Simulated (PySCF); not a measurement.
**C5H6O2S: a tour of settings**

Aim: see how C5H6O2S (`CC1=CC=CS1(=O)=O`) answers to the choice of functional, basis, grid and SCF options.

Programs: PySCF 2.14.0, with density-fitted response routines of our own. Each step states its level of theory. These are calculated values for one molecule, in the gas phase or a continuum, unless marked as measured. Atoms are numbered from 0 throughout.

## Step 1: Starting geometry

14 atoms, charge 0, multiplicity 1; geometry from: GFN2-xTB.

Bonds of the start (Å): C0–C1 1.47, C1–C2 1.33, C2–C3 1.46, C3–C4 1.33, C4–S5 1.80, S5–O6 1.44, S5–O7 1.44, S5–C1 1.81, C0–H8 1.09, C0–H9 1.09, C0–H10 1.09, C2–H11 1.08, C3–H12 1.08, C4–H13 1.07.

## Step 2: NMR shieldings: B3LYP/6-31++G**

What the job is given:

```
{"job": {"kind": "nmr", "xc": "B3LYP", "basis": "6-31++G**", "pop": true}, "charge": 0, "multiplicity": 1}
C      2.019793    -0.418312    -0.110760
C      0.554259    -0.284667    -0.107688
C     -0.433962    -1.089038    -0.481200
C     -1.783875    -0.561296    -0.300965
C     -1.868412     0.657184     0.213412
S     -0.194471     1.245156     0.518835
O      0.056279     1.389049     1.926878
O      0.133442     2.357169    -0.330891
H      2.389097    -0.309820     0.909578
H      2.338486    -1.376286    -0.516366
H      2.452160     0.390964    -0.699594
H     -0.297807    -2.076043    -0.894125
H     -2.630264    -1.167454    -0.584242
H     -2.735402     1.242922     0.434961
```

Level: GIAO B3LYP/6-31++G** NMR shielding, non-relativistic, gas phase.

Command:

```
> OMP_NUM_THREADS=1 python probes_run.py task.json out
```

The driver reads the jobs from task.json and runs them one after another.

Log:

```text
coarse grid: 12952 points
cycle   1  E = -742.5030675780  dE =  2.031e+00  |g| = 1.141e+00  |ddm| = 6.361e+00
cycle   2  E = -741.4985813888  dE =  1.004e+00  |g| = 2.495e+00  |ddm| = 8.639e+00
cycle   3  E = -742.7362416721  dE = -1.238e+00  |g| = 3.034e-01  |ddm| = 6.713e+00
cycle   4  E = -742.7598883129  dE = -2.365e-02  |g| = 1.001e-01  |ddm| = 1.949e+00
cycle   5  E = -742.7619452876  dE = -2.057e-03  |g| = 5.098e-02  |ddm| = 3.031e-01
cycle   6  E = -742.7626208452  dE = -6.756e-04  |g| = 7.582e-03  |ddm| = 1.345e-01
cycle   7  E = -742.7626359532  dE = -1.511e-05  |g| = 2.062e-03  |ddm| = 4.482e-02
cycle   8  E = -742.7626370253  dE = -1.072e-06  |g| = 3.740e-04  |ddm| = 6.739e-03
final grid: 122440 points
cycle   9  E = -742.6804927716  dE = -2.111e-05  |g| = 5.551e-03  |ddm| = 1.284e-01
cycle  10  E = -742.6804865908  dE =  6.181e-06  |g| = 7.482e-03  |ddm| = 3.488e-02
cycle  11  E = -742.6805005337  dE = -1.394e-05  |g| = 1.937e-03  |ddm| = 2.346e-02
cycle  12  E = -742.6805012737  dE = -7.400e-07  |g| = 1.311e-04  |ddm| = 4.215e-03
cycle  13  E = -742.6805012757  dE = -2.089e-09  |g| = 1.054e-04  |ddm| = 1.281e-03
cycle  14  E = -742.6805012777  dE = -1.931e-09  |g| = 4.575e-05  |ddm| = 3.178e-04
cycle  15  E = -742.6805012781  dE = -3.990e-10  |g| = 9.492e-06  |ddm| = 1.380e-04
converged SCF energy = -742.6805012781

GIAO shielding tensors (ppm)
atom      isotropic    diamagn.    paramagn.     s11        s22        s33       span
  0 C      183.171     242.626     -59.455    171.372    182.803    195.337     23.965
  1 C       47.223     287.146    -239.924    -31.822     41.337    132.153    163.975
  2 C       80.598     257.779    -177.181     -7.399     92.443    156.751    164.150
  3 C       70.942     257.118    -186.176    -29.756     72.811    169.769    199.524
  4 C       63.942     271.175    -207.233    -11.060     64.412    138.473    149.533
  5 S      210.362    1037.336    -826.974    111.737    244.839    274.510    162.774
  6 O      182.631     398.270    -215.639    125.641    130.755    291.497    165.855
  7 O      181.955     398.240    -216.285    125.954    130.868    289.042    163.089
  8 H       29.714      28.220       1.494     25.251     28.556     35.336     10.085
  9 H       29.884      29.017       0.867     25.672     28.565     35.415      9.743
 10 H       29.724      28.195       1.528     25.256     28.602     35.313     10.058
 11 H       25.861      30.462      -4.602     24.184     24.575     28.823      4.639
 12 H       25.283      28.589      -3.305     24.191     24.266     27.393      3.202
 13 H       25.464      28.437      -2.973     24.063     25.575     26.755      2.692
```

Run time: 33 s. Hardware: 1 thread of Arm Neoverse V1, shared host; peak memory 0.84 GiB.

The references, computed at this level on geometries of the same kind, shield at (ppm): ¹H TMS 31.97, ¹³C TMS 194.4, ¹⁷O H2O 335.8. Their shielding less the atom's gives the shift. The references are single molecules in the gas phase, so shifts against H2O, NH3, PH3, H3PO4 or CFCl3 are not on the usual liquid scales and can be off by tens of ppm. Atoms listed in one row are averaged.

```
      atoms                           environment  σ (ppm)  δ (ppm)
         C1       fully substituted alkene carbon     47.2    147.2
         C4                             alkene CH     63.9    130.5
         C3                             alkene CH     70.9    123.5
         C2                             alkene CH     80.6    113.8
         C0                 allylic methyl carbon    183.2     11.2
        H12              hydrogen on an alkene CH    25.28     6.68
        H13              hydrogen on an alkene CH    25.46     6.50
        H11              hydrogen on an alkene CH    25.86     6.11
H8, H9, H10  hydrogen on an allylic methyl carbon    29.77     2.19
         S5                        sulfone sulfur      210        –
     O6, O7                            S=O oxygen    182.3    153.5
```

Charges from the same density, by scheme (e):

```
 atoms    IAO  Hirshfeld  ESP fit
    C0  -0.43      -0.11    -0.50
    C1  -0.17       0.00     0.04
    C2  -0.16      -0.05    -0.18
    C3  -0.12      -0.03    -0.08
    C4  -0.38      -0.07    -0.45
    S5   1.99       0.51     1.13
O6, O7  -0.88      -0.32    -0.54
```

Mulliken charges and Mayer bond orders break down with diffuse functions, so they are left out here.

With diffuse functions Mulliken charges and Mayer bond orders lose their meaning; the other schemes are steadier.

Ring of atoms C1, C2, C3, C4, S5: NICS(0) -0.5, NICS(1) -0.9, NICS(1)zz 1.7 ppm (means of both faces).

Orbitals, density, ELF and potential are computed afterwards from the orbital file.

Frontier orbitals at B3LYP/6-31++G**, with the share of their density that lies nearest to each atom:

```
orbital  energy (eV)                                   lies on
   HOMO        -7.21  C1, C4 about 25 % each; C2 17 %; C3 11 %
   LUMO        -2.42  C1, C4 about 20 % each; C3 16 %; C2 12 %
```

ELF in a plane through or near 10 of the atoms.

Values, 10 rows by 14 columns:
```
0.00 0.00 0.00 0.00 0.00 0.00 0.00 0.00 0.00 0.00 0.00 0.00 0.00 0.00
0.00 0.00 0.00 0.00 0.00 0.00 0.00 0.00 0.00 0.00 0.00 0.00 0.00 0.00
0.00 0.00 0.00 0.00 0.00 0.00 0.02 0.05 0.04 0.01 0.00 0.00 0.00 0.00
0.00 0.00 0.00 0.02 0.02 0.01 0.37 0.20 0.43 0.08 0.55 0.78 0.01 0.00
0.00 0.00 0.02 0.28 0.58 0.21 0.73 0.36 0.85 0.31 0.99 0.99 0.15 0.00
0.00 0.00 0.03 0.42 0.55 0.89 0.94 0.55 0.25 0.90 0.43 0.07 0.00 0.00
0.00 0.00 0.25 0.99 0.99 0.13 0.56 0.88 0.92 0.52 0.96 0.29 0.00 0.00
0.00 0.00 0.01 0.67 0.32 0.01 0.98 1.00 0.13 0.78 1.00 0.69 0.00 0.00
0.00 0.00 0.00 0.00 0.00 0.01 0.84 0.91 0.04 0.01 0.06 0.00 0.00 0.00
0.00 0.00 0.00 0.00 0.00 0.00 0.00 0.00 0.00 0.00 0.00 0.00 0.00 0.00
```
The map spans 11.0 Å across and 9.8 Å up, centred on the molecule. Atoms in the plane (x, y in Å): C0 (-2.1, -0.1), C1 (-0.6, -0.2), C2 (0.2, -1.2), C3 (1.7, -0.9), C4 (2.0, 0.4), S5 (0.4, 1.3), H9 (-2.5, -1.1), H11 (0.0, -2.3), H12 (2.4, -1.7), H13 (2.9, 0.9).

log10 of the density (e/Å³) in the same plane.

Ten even steps from ' ' (-4.0) to '@' (1.9):
```
                                                        
                          ......                        
                      ....::::::::....                  
                  ....::----------::::..                
                ....::--==========--::::....            
          ....::::::--==++++****++==--------::..        
        ..::::--------==++**##****++========--::....    
      ..::--==========++**##@@@@************++--::..    
      ..::--==++**++++++****####****######**++==::..    
    ....--==++**####****##**********%%##**++==--::..    
    ....--==++**@@%%####@@##**++**######**++==--....    
    ..::--==++####******##########%%%%****==--::..      
    ....--==++****++++++**##@@##########**++--::..      
      ..::--==++========**####************++--::..      
        ..::----------==++####**++==++++++==--::..      
          ....::::::::--==++++==------------::..        
                  ..::----====--::::::::::....          
                      ..::::::::..                      
                          ....                          
                                                        
```
The map spans 11.0 Å across and 9.8 Å up, centred on the molecule. Atoms in the plane (x, y in Å): C0 (-2.1, -0.1), C1 (-0.6, -0.2), C2 (0.2, -1.2), C3 (1.7, -0.9), C4 (2.0, 0.4), S5 (0.4, 1.3), H9 (-2.5, -1.1), H11 (0.0, -2.3), H12 (2.4, -1.7), H13 (2.9, 0.9).

On the surface of density 0.002 e/bohr³ the electrostatic potential runs from -1.65 V near O6 to 1.53 V near H12.

## Step 3: Indirect couplings: OPBE/def2-SVP in benzene

The job, as its differences from that of step 2:

```diff
@@ -1,2 +1,2 @@
-{"job": {"kind": "nmr", "xc": "B3LYP", "basis": "6-31++G**", "pop": true}, "charge": 0, "multiplicity": 1}
+{"job": {"kind": "j", "xc": "OPBE", "basis": "def2-SVP", "solvent": "benzene", "scf": {"aux": "def2-universal-jkfit"}}, "charge": 0, "multiplicity": 1}
 C      2.019793    -0.418312    -0.110760
```

Level: OPBE/def2-SVP indirect spin-spin coupling, non-relativistic, IEF-PCM benzene.

Log:

```text
final grid: 122440 points
cycle   1  E = -741.8502772907  dE =  1.745e+00  |g| = 1.185e+00  |ddm| = 4.641e+00
cycle   2  E = -739.9645127971  dE =  1.886e+00  |g| = 3.112e+00  |ddm| = 4.006e+00
cycle   3  E = -742.0589732405  dE = -2.094e+00  |g| = 4.864e-01  |ddm| = 3.404e+00
cycle   4  E = -742.1227140659  dE = -6.374e-02  |g| = 1.699e-01  |ddm| = 8.484e-01
cycle   5  E = -742.1266888156  dE = -3.975e-03  |g| = 1.210e-01  |ddm| = 2.777e-01
cycle   6  E = -742.1306334036  dE = -3.945e-03  |g| = 2.068e-02  |ddm| = 1.384e-01
cycle   7  E = -742.1307423361  dE = -1.089e-04  |g| = 5.898e-03  |ddm| = 2.455e-02
cycle   8  E = -742.1307495725  dE = -7.236e-06  |g| = 2.827e-03  |ddm| = 9.888e-03
cycle   9  E = -742.1307515461  dE = -1.974e-06  |g| = 1.002e-03  |ddm| = 4.100e-03
cycle  10  E = -742.1307518111  dE = -2.650e-07  |g| = 2.201e-04  |ddm| = 1.343e-03
cycle  11  E = -742.1307518205  dE = -9.335e-09  |g| = 1.142e-04  |ddm| = 3.527e-04
cycle  12  E = -742.1307518238  dE = -3.361e-09  |g| = 1.208e-05  |ddm| = 1.493e-04
cycle  13  E = -742.1307518238  dE =  6.480e-11  |g| = 2.123e-05  |ddm| = 2.953e-05
converged SCF energy = -742.1307518238

Indirect spin-spin couplings (Hz)
  i      j    bonds     total        FC       PSO       DSO        SD
  0 C    1 C    1    103.213   104.687    -1.751     0.277         -
  0 C    2 C    2      1.442     1.814    -0.343    -0.030         -
  0 C    3 C    3      8.368     8.357     0.081    -0.070         -
  0 C    4 C    3     -1.357    -1.198    -0.076    -0.082         -
  0 C    5 S    2      2.409     2.456    -0.058     0.012         -
  0 C    6 O    3      0.076     0.089    -0.023     0.010         -
  0 C    7 O    3      0.079     0.092    -0.023     0.010         -
  0 C    8 H    1    152.953   151.392     0.781     0.780         -
  0 C    9 H    1    164.622   163.167     0.720     0.735         -
  0 C   10 H    1    152.991   151.432     0.780     0.780         -
  0 C   11 H    3      4.069     4.151    -0.016    -0.066         -
  0 C   13 H    4      0.649     0.843     0.207    -0.401         -
  1 C    2 C    1    182.946   190.364    -7.715     0.297         -
  1 C    3 C    2     -8.218    -8.546     0.292     0.035         -
  1 C    4 C    2     38.701    38.703    -0.034     0.032         -
  1 C    5 S    1      6.424     7.158    -0.820     0.086         -
  1 C    6 O    2     -4.196    -4.003    -0.212     0.019         -
  1 C    7 O    2     -4.175    -3.980    -0.214     0.019         -
  1 C    8 H    2    -17.113   -17.086    -0.141     0.114         -
  1 C    9 H    2     -5.664    -5.424    -0.242     0.002         -
  1 C   10 H    2    -16.973   -16.938    -0.147     0.111         -
  1 C   11 H    2     -2.165    -0.794    -1.080    -0.291         -
  1 C   12 H    3      5.516     5.710     0.242    -0.435         -
  1 C   13 H    3      0.505     0.526     0.443    -0.464         -
  2 C    3 C    1    108.439   110.143    -1.978     0.275         -
  2 C    4 C    2     -9.711    -9.949     0.220     0.018         -
  2 C    5 S    2      7.935     8.065    -0.150     0.019         -
  2 C    6 O    3     -0.421    -0.269    -0.201     0.049         -
  2 C    7 O    3     -0.405    -0.265    -0.189     0.049         -
  2 C    8 H    3      9.861     9.995     0.164    -0.299         -
  2 C    9 H    3      4.758     5.014    -0.310     0.054         -
  2 C   10 H    3      9.824     9.961     0.168    -0.305         -
  2 C   11 H    1    222.544   221.709    -0.173     1.008         -
  2 C   12 H    2     -1.144    -0.746    -0.203    -0.196         -
  2 C   13 H    3     11.939    12.141     0.284    -0.486         -
  3 C    4 C    1    175.624   183.364    -7.992     0.252         -
  3 C    5 S    2      5.876     5.993    -0.135     0.018         -
  3 C    6 O    3     -1.007    -0.839    -0.217     0.050         -
  3 C    7 O    3     -0.976    -0.823    -0.204     0.050         -
  3 C    8 H    4     -4.437    -4.326     0.166    -0.278         -
  3 C    9 H    4     -0.621    -0.557     0.166    -0.231         -
  3 C   10 H    4     -4.322    -4.210     0.168    -0.280         -
  3 C   11 H    2     -1.205    -0.786    -0.218    -0.201         -
  3 C   12 H    1    226.263   225.621    -0.304     0.946         -
  3 C   13 H    2     -1.753    -0.280    -1.006    -0.467         -
  4 C    5 S    1      6.704     7.495    -0.869     0.078         -
  4 C    6 O    2     -4.136    -4.087    -0.079     0.029         -
  4 C    7 O    2     -4.118    -4.064    -0.084     0.030         -
  4 C    8 H    4      4.359     4.521     0.150    -0.311         -
  4 C    9 H    4      1.379     1.540     0.157    -0.318         -
  4 C   10 H    4      4.251     4.414     0.150    -0.313         -
  4 C   11 H    3      4.981     5.186     0.275    -0.480         -
  4 C   12 H    2     -1.415    -0.020    -0.995    -0.401         -
  4 C   13 H    1    262.417   262.128    -0.772     1.061         -
  5 S    8 H    3      0.455     0.455    -0.045     0.045         -
  5 S    9 H    3      5.130     5.111     0.099    -0.080         -
  5 S   10 H    3      0.497     0.496    -0.045     0.046         -
  5 S   11 H    3      7.610     7.606     0.105    -0.101         -
  5 S   12 H    3      7.862     7.866     0.098    -0.102         -
  5 S   13 H    2      4.201     4.238    -0.028    -0.009         -
  6 O   11 H    4     -0.480    -0.608    -0.098     0.226         -
  6 O   12 H    4     -0.339    -0.471    -0.092     0.224         -
  6 O   13 H    3      0.221     0.220    -0.117     0.118         -
  7 O   11 H    4     -0.485    -0.615    -0.097     0.227         -
  7 O   12 H    4     -0.347    -0.482    -0.090     0.225         -
  7 O   13 H    3      0.226     0.226    -0.118     0.118         -
  8 H    9 H    2    -13.331   -12.924     2.094    -2.501         -
  8 H   10 H    2    -18.457   -18.278     1.957    -2.136         -
  8 H   11 H    4     -3.196    -2.869     0.792    -1.119         -
  8 H   12 H    5      0.479     0.922     0.814    -1.258         -
  8 H   13 H    5     -2.179    -1.565     0.779    -1.393         -
  9 H   10 H    2    -13.306   -12.901     2.091    -2.496         -
  9 H   13 H    5      0.421     0.971     0.855    -1.405         -
 10 H   11 H    4     -3.140    -2.806     0.807    -1.142         -
 10 H   12 H    5      0.462     0.909     0.819    -1.266         -
 10 H   13 H    5     -2.131    -1.515     0.780    -1.397         -
 11 H   12 H    3      3.735     3.687     0.312    -0.264         -
 11 H   13 H    4     -0.606     0.082     1.245    -1.933         -
 12 H   13 H    3      5.130     5.527     0.499    -0.897         -
```

Run time: 14 s. Hardware: 1 thread of Arm Neoverse V1, shared host; peak memory 0.69 GiB.

The basis is not made for couplings: without tight functions at the nuclei these values are rough.

Beyond four bonds or across contacts, the largest of 1 Hz or more: H8–H13 -2.2 Hz, H10–H13 -2.1 Hz.

A choice of the couplings up to four bonds, sorted by the number of bonds, with means over like pairs; isotopes 13C, 1H, 17O, 33S:

```csv
pair,bonds,J (Hz),Fermi contact (Hz),dihedral (°)
C4–H13,1,262.4,262.1,–
C3–H12,1,226.3,225.6,–
C2–H11,1,222.5,221.7,–
C1–C2,1,182.9,190.4,–
C3–C4,1,175.6,183.4,–
C0–H8,1,156.9,155.3,–
C2–C3,1,108.4,110.1,–
C0–C1,1,103.2,104.7,–
C4–S5,1,6.7,7.5,–
C1–C4,2,38.7,38.7,–
H8–H9,2,-15.0,-14.7,–
C1–H8,2,-13.2,-13.1,–
C2–C4,2,-9.7,-9.9,–
C1–C3,2,-8.2,-8.5,–
C2–S5,2,7.9,8.1,–
C3–S5,2,5.9,6.0,–
S5–H13,2,4.2,4.2,–
C1–O6,2,-4.2,-4.0,–
C2–H13,3,11.9,12.1,-180
C0–C3,3,8.4,8.4,180
C2–H8,3,8.1,8.3,–
S5–H12,3,7.9,7.9,180
S5–H11,3,7.6,7.6,-180
C1–H12,3,5.5,5.7,-180
H12–H13,3,5.1,5.5,0
C4–H11,3,5.0,5.2,180
C0–H11,3,4.1,4.2,0
C4–H8,4,3.3,3.5,–
C3–H8,4,-3.1,-3.0,–
H8–H11,4,-2.1,-1.9,–
```

Means hide unlike values in this fixed geometry: C1–H8 from -17.1 to -5.7 Hz; C2–H8 from 4.8 to 9.9 Hz. They hold only if the pairs exchange fast.

The spin-dipole term was not solved, so all couplings lack that part.

The response was solved for the nuclei of C, H alone, so couplings that need other nuclei can be missing.

Quadrupole couplings from the field gradients of the same density:

```csv
atom,isotope,eQq/h (MHz),η
O6,17O,-7.213,0.13
O7,17O,-7.212,0.12
S5,33S,-1.065,0.65
```

Shifts (B3LYP/6-31++G**, unscaled) and these couplings together give the proton spectrum at 500 MHz below.

¹H NMR δ 6.68 (dd, J = 5.1, 3.7 Hz, 1H), 6.50 (dq, J = 5.1, 1.3 Hz, 1H), 6.11 (dq, J = 3.7, 2.1 Hz, 1H), 2.19 (dd, J = 2.1, 1.3 Hz, 3H).

## Step 4: TDDFT and polarisability: PBE0/def2-SVPD in tetrahydrofuran

The job, as its differences from that of step 3:

```diff
@@ -1,2 +1,2 @@
-{"job": {"kind": "j", "xc": "OPBE", "basis": "def2-SVP", "solvent": "benzene", "scf": {"aux": "def2-universal-jkfit"}}, "charge": 0, "multiplicity": 1}
+{"job": {"kind": "uv", "xc": "PBE0", "basis": "def2-SVPD", "solvent": "tetrahydrofuran", "nstates": 12, "ntriplets": 5, "tda": false}, "charge": 0, "multiplicity": 1}
 C      2.019793    -0.418312    -0.110760
```

Method: TDDFT PBE0/def2-SVPD, vertical, IEF-PCM tetrahydrofuran (non-equilibrium linear response), core orbitals frozen in the response.

Log:

```text
coarse grid: 12952 points
cycle   1  E = -741.4989646606  dE =  1.971e+00  |g| = 1.044e+00  |ddm| = 7.879e+00
cycle   2  E = -740.9837908103  dE =  5.152e-01  |g| = 1.939e+00  |ddm| = 3.693e+00
cycle   3  E = -741.7020730049  dE = -7.183e-01  |g| = 1.672e-01  |ddm| = 2.524e+00
cycle   4  E = -741.7087967245  dE = -6.724e-03  |g| = 5.310e-02  |ddm| = 4.900e-01
cycle   5  E = -741.7095095660  dE = -7.128e-04  |g| = 1.002e-02  |ddm| = 1.380e-01
cycle   6  E = -741.7095312976  dE = -2.173e-05  |g| = 3.991e-03  |ddm| = 2.932e-02
cycle   7  E = -741.7095350559  dE = -3.758e-06  |g| = 1.262e-03  |ddm| = 1.005e-02
final grid: 122440 points
cycle   8  E = -741.8065437588  dE = -2.044e-05  |g| = 1.111e-02  |ddm| = 1.493e-01
cycle   9  E = -741.8065100847  dE =  3.367e-05  |g| = 1.674e-02  |ddm| = 4.871e-02
cycle  10  E = -741.8065724151  dE = -6.233e-05  |g| = 2.352e-03  |ddm| = 2.817e-02
cycle  11  E = -741.8065735088  dE = -1.094e-06  |g| = 1.471e-04  |ddm| = 4.138e-03
cycle  12  E = -741.8065735115  dE = -2.617e-09  |g| = 1.083e-04  |ddm| = 7.710e-04
cycle  13  E = -741.8065735143  dE = -2.844e-09  |g| = 2.489e-05  |ddm| = 2.766e-04
cycle  14  E = -741.8065735145  dE = -1.537e-10  |g| = 4.923e-06  |ddm| = 6.264e-05
converged SCF energy = -741.8065735145

Static polarisability (au): isotropic 104.122, principal 78.679 111.221 122.467

Singlet excitations
state   eV       nm        f      main configurations
  1   4.1884    296.0   0.06615   H->L 0.98
  2   4.9271    251.6   0.00013   H-1->L 0.99
  3   5.8381    212.4   0.07497   H-2->L 0.95
  4   6.4442    192.4   0.00640   H-3->L 0.96
  5   6.5244    190.0   0.04309   H-4->L 0.97
  6   6.7412    183.9   0.00130   H->L+1 0.95
  7   7.1105    174.4   0.00068   H->L+2 0.95
  8   7.1243    174.0   0.00065   H-5->L 0.68, H->L+4 0.27
  9   7.4522    166.4   0.01145   H->L+3 0.63, H-6->L 0.17, H->L+6 0.09
 10   7.4712    165.9   0.00105   H-6->L 0.76, H->L+3 0.14
 11   7.7096    160.8   0.00071   H->L+6 0.70, H->L+8 0.14, H->L+3 0.10
 12   7.8173    158.6   0.08449   H->L+4 0.36, H->L+5 0.29, H-1->L+1 0.23

Triplet excitations (Tamm-Dancoff, eV): 2.6229 4.6237 4.7309 5.7973 5.9354
```

It took 45 s on 1 thread of Arm Neoverse V1, shared host; peak memory 1.1 GiB.

Frontier orbitals and where they lie:

```csv
orbital,eV,atoms
HOMO−3,-9.88,"O7 31 %, O6 31 %, S5 15 %"
HOMO−2,-9.08,"O6 37 %, O7 36 %, C3 8 %"
HOMO−1,-8.64,"O6 22 %, O7 22 %, C1 14 %"
HOMO,-7.33,"C4 24 %, C1 23 %, C2 18 %"
LUMO,-2.14,"C3 20 %, C4 19 %, C1 18 %"
LUMO+1,0.54,"S5 36 %, C0 12 %, O6 10 %"
LUMO+2,1.02,"S5 24 %, C2 15 %, H11 13 %"
```

With each of the 12 states as a Gaussian band of 0.4 eV half-width at 1/e, the curve within the window shown has maxima at 296 nm (ε 2,700), 211 nm (ε 3,200), 159 nm (ε 3,700) L/(mol cm). Beyond the last state computed it falls off for lack of states. The curve at chosen wavelengths:

nm, ε (L/mol/cm) and a bar:
```
      153       1992 ################
      161       3565 ##############################
      168       1665 ##############
      176        687 #####
      184       1541 ############
      191       2232 ##################
      199       2372 ####################
      207       2975 #########################
      214       3095 ##########################
      222       2086 #################
      230        901 #######
      237        323 ##
      245        100 
      253        126 
      261        366 ##
      268        792 ######
      276       1482 ############
      284       2182 ##################
      291       2584 ######################
      299       2654 ######################
      307       2343 ###################
      314       1888 ###############
      322       1329 ###########
      330        851 #######
      337        539 ####
      345        300 ##
```

Further results of this job:

| property | computed |
| --- | --- |
| dipole moment (D) | 6.32 |
| polarisability (Å³) | 15.43 |
| HOMO–LUMO gap (eV) | 5.19 |
| −ε(HOMO) (eV) | 7.33 |

[end of part 1 of 2]
